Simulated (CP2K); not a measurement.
# BH3TeO (SMILES OB[TeH]) at GFN1-xTB

Aim: the vertical electron affinity of BH3TeO at GFN1-xTB, from 2 runs. 

The results are computed with CP2K 2026.2.

1 further run of the same task is left out (set aside as unsound or not needed).

**1. Starting point**

BH3TeO has 6 atoms, charge 0, and is taken as a singlet. SMILES: `OB[TeH]`. The shape comes from GFN2-xTB, which is rough for such elements, and wasn't checked as a minimum. This is one conformer, not always the lowest.

Bond lengths: O1–B2 1.321 Å, B2–Te3 2.201 Å, O1–H4 0.960 Å, B2–H5 1.179 Å, Te3–H6 1.649 Å. Angles: O1–B2–Te3 114.9°, O1–B2–H5 122.4°, Te3–B2–H5 122.8°, B2–O1–H4 120.7°, B2–Te3–H6 90.9°.

**2. Energy and forces at GFN1-xTB**

molecule.inp

```
&GLOBAL
    PROJECT molecule
    RUN_TYPE ENERGY_FORCE
    PRINT_LEVEL MEDIUM
&END GLOBAL

&FORCE_EVAL
    METHOD Quickstep
    &DFT
        &QS
            METHOD XTB
            EPS_DEFAULT 1.0E-10
            &XTB
                GFN_TYPE TBLITE
                &TBLITE
                    METHOD GFN1
                &END TBLITE
                CHECK_ATOMIC_CHARGES F
            &END XTB
        &END QS
        &POISSON
            PERIODIC NONE
            POISSON_SOLVER ANALYTIC
        &END POISSON
        &SCF
            SCF_GUESS ATOMIC
            EPS_SCF 1.0E-07
            MAX_SCF 150
            ADDED_MOS 2
            &DIAGONALIZATION
                ALGORITHM STANDARD
            &END DIAGONALIZATION
            &MIXING
                METHOD DIRECT_P_MIXING
                ALPHA 0.4
            &END MIXING
        &END SCF
        &PRINT
            &MOMENTS
                PERIODIC F
                REFERENCE COM
                MAX_MOMENT 1
            &END MOMENTS
            &MO ON
                ENERGIES T
                OCCUPATION_NUMBERS T
                NDIGITS 6
                &EACH
                    QS_SCF 0
                &END EACH
                ADD_LAST NUMERIC
            &END MO
            &HIRSHFELD OFF
            &END HIRSHFELD
        &END PRINT
    &END DFT
    &SUBSYS
        &CELL
            ABC 12.6 12.1 13.4
            PERIODIC NONE
        &END CELL
        &COORD
            O      5.320680     5.546025     5.719940
            B      6.595310     5.872925     5.832440
            Te     7.087470     7.087185     7.600940
            H      5.015110     5.012815     4.982910
            H      7.401820     5.552945     5.033670
            H      7.584890     5.743255     8.417090
        &END COORD
    &END SUBSYS
    &PRINT
        &FORCES ON
        &END FORCES
    &END PRINT
&END FORCE_EVAL
```

Launch:

```bash
$ OMP_NUM_THREADS=1 cp2k.psmp -i molecule.inp > molecule.out 2>&1
```

Output:

```text
CP2K| version string:                                       CP2K version 2026.2
[...]
 GLOBAL| Method name                                                        CP2K
[...]
 GLOBAL| Run type                                                   ENERGY_FORCE
[...]
                             - Atoms:                                          6
[...]
                             - Spherical basis functions:                     23
[...]
 Number of electrons:                                                         18
[...]
  *** SCF run converged in    13 steps ***
[...]
  Fermi energy:                                                -0.26171484679462
[...]
 TB_DIPOLE| Moment [Debye]         -0.05838125      -1.15792507      -1.37861281
 TB_DIPOLE| Derivative [a.u.]       0.00000000       0.00000000       0.00000000
[...]
 ENERGY| Total FORCE_EVAL ( QS ) energy [hartree]            -11.520885174017858
 FORCES| Atomic forces [hartree/bohr]
 FORCES|   Atom     x               y               z               |f|
 FORCES|      1 -1.95030169E-02 -4.65291435E-03 -2.47062757E-03   2.02020118E-02
 FORCES|      2  1.37717968E-02  6.46103987E-03  9.00028497E-03   1.76751960E-02
 FORCES|      3 -3.64269255E-04  4.72140182E-03  3.10161888E-03   5.66077441E-03
 FORCES|      4 -4.88197547E-04 -7.87996072E-04 -2.48445486E-03   2.65175236E-03
 FORCES|      5  4.76400749E-03 -4.23259449E-03 -7.28296800E-03   9.67740907E-03
 FORCES|      6  1.81967938E-03 -1.50893678E-03  1.36146571E-04   2.36783850E-03
 FORCES| Sum     2.38524478E-17  4.11996826E-17 -1.17012519E-16
 FORCES| Total atomic force                                       1.26326097E-16
[...]
```

Wall time 0.44 s (1 thread of Arm Neoverse N1, shared host); peak memory 0.14 GiB.

**3. The doublet anion**

calc.inp

```
&GLOBAL
  PROJECT_NAME calc
  RUN_TYPE ENERGY_FORCE
  PRINT_LEVEL MEDIUM
&END

&FORCE_EVAL
  METHOD Quickstep
  &DFT
    CHARGE -1
    MULTIPLICITY 2
    UKS T
    &QS
      METHOD XTB
      EPS_DEFAULT 1.0E-10
      &XTB
        GFN_TYPE TBLITE
        &TBLITE
          METHOD GFN1
        &END
        CHECK_ATOMIC_CHARGES F
      &END
    &END
    # no periodic images
    &POISSON
      PERIODIC NONE
      POISSON_SOLVER ANALYTIC
    &END
    # self-consistent field
    &SCF
      SCF_GUESS ATOMIC
      EPS_SCF 1.0E-07
      MAX_SCF 150
      ADDED_MOS 2
      &DIAGONALIZATION
        ALGORITHM STANDARD
      &END
      &MIXING
        METHOD DIRECT_P_MIXING
        ALPHA 0.4
      &END
      &SMEAR ON
        METHOD FERMI_DIRAC
        ELECTRONIC_TEMPERATURE [K] 300
      &END
    &END
    &PRINT
      &MOMENTS
        PERIODIC F
        REFERENCE COM
        MAX_MOMENT 1
      &END
      &MO ON
        ENERGIES T
        OCCUPATION_NUMBERS T
        NDIGITS 6
        &EACH
          QS_SCF 0
        &END
        ADD_LAST NUMERIC
      &END
      &HIRSHFELD OFF
      &END
    &END
  &END
  # atoms, cell and kinds
  &SUBSYS
    &CELL
      ABC 12.6 12.1 13.4
      PERIODIC NONE
    &END
    &COORD
      O      5.320680     5.546025     5.719940
      B      6.595310     5.872925     5.832440
      Te     7.087470     7.087185     7.600940
      H      5.015110     5.012815     4.982910
      H      7.401820     5.552945     5.033670
      H      7.584890     5.743255     8.417090
    &END
  &END
  # extra output
  &PRINT
    &FORCES ON
    &END
  &END
&END
```

Launch:

```bash
$ OMP_NUM_THREADS=1 cp2k.psmp -i calc.inp > calc.out 2>&1
```

Output:

```text
CP2K| version string:                                       CP2K version 2026.2
[...]
 GLOBAL| Method name                                                        CP2K
[...]
 GLOBAL| Run type                                                   ENERGY_FORCE
[...]
                             - Atoms:                                          6
[...]
                             - Spherical basis functions:                     23
[...]
 Number of electrons:                                                         10
[...]
  *** SCF run converged in    14 steps ***
[...]
  Fermi energy:                                                 0.03768441536430
[...]
 TB_DIPOLE| Moment [Debye]          0.68853323       2.29490119       2.15882699
 TB_DIPOLE| Derivative [a.u.]       0.00000000       0.00000000       0.00000000
[...]
 ENERGY| Total FORCE_EVAL ( QS ) energy [hartree]            -11.618668074274161
 FORCES| Atomic forces [hartree/bohr]
 FORCES|   Atom     x               y               z               |f|
 FORCES|      1 -1.31315535E-01 -3.32255006E-02 -1.36847079E-02   1.36143215E-01
 FORCES|      2  1.11586583E-01  3.09902227E-02  3.38031094E-02   1.20642486E-01
 FORCES|      3 -8.21563380E-03  2.37183636E-02 -2.60867222E-02   3.62018575E-02
 FORCES|      4  5.10045056E-03  3.56307912E-03 -1.77769429E-03   6.47072837E-03
 FORCES|      5  1.08352369E-02  3.71206659E-04 -1.75675464E-02   2.06436150E-02
 FORCES|      6  1.20088992E-02 -2.54173715E-02  2.53135614E-02   3.78289945E-02
 FORCES| Sum    -8.15320034E-17  4.16333634E-17 -1.11022302E-16
 FORCES| Total atomic force                                       1.43898423E-16
[...]
```

Run time: 0.45 s. Hardware: 1 thread of Arm Neoverse N1, shared host; peak memory 0.14 GiB.

**4. Results**

Level: GFN1-xTB.

| quantity | value |
| --- | --- |
| singlet BH3TeO: total energy | -11.52089 Eh |
| singlet BH3TeO: dipole moment (from atomic charges alone) | 1.80 D |
| singlet BH3TeO: HOMO energy | -9.23 eV |
| singlet BH3TeO: LUMO energy | -6.23 eV |
| singlet BH3TeO: HOMO–LUMO gap | 3.01 eV |
| singlet BH3TeO: largest force on an atom | 1.039 eV/Å |
| doublet anion: total energy | -11.61867 Eh |
| doublet anion: HOMO energy (highest over α and β) | 0.76 eV |
| doublet anion: LUMO energy (lowest over α and β) | 1.29 eV |
| doublet anion: largest force on an atom | 7.001 eV/Å |
| vertical electron affinity (to the doublet anion) | 2.661 eV |

The largest force (singlet BH3TeO) is 1.04 eV/Å: the shape isn't a stationary point for this species at this level. A minimal valence basis can't be trusted even for the sign of an electron affinity. xTB total energies overstate such differences by several eV unless an empirical shift is taken off; none is applied here. The dipole (singlet BH3TeO) comes from point charges on the atoms alone, without atomic dipoles, so it is partial. The HOMO (doublet anion) lies at positive energy, 0.76 eV: the electron is unbound at this level or held by a compact basis; values depend on the basis.
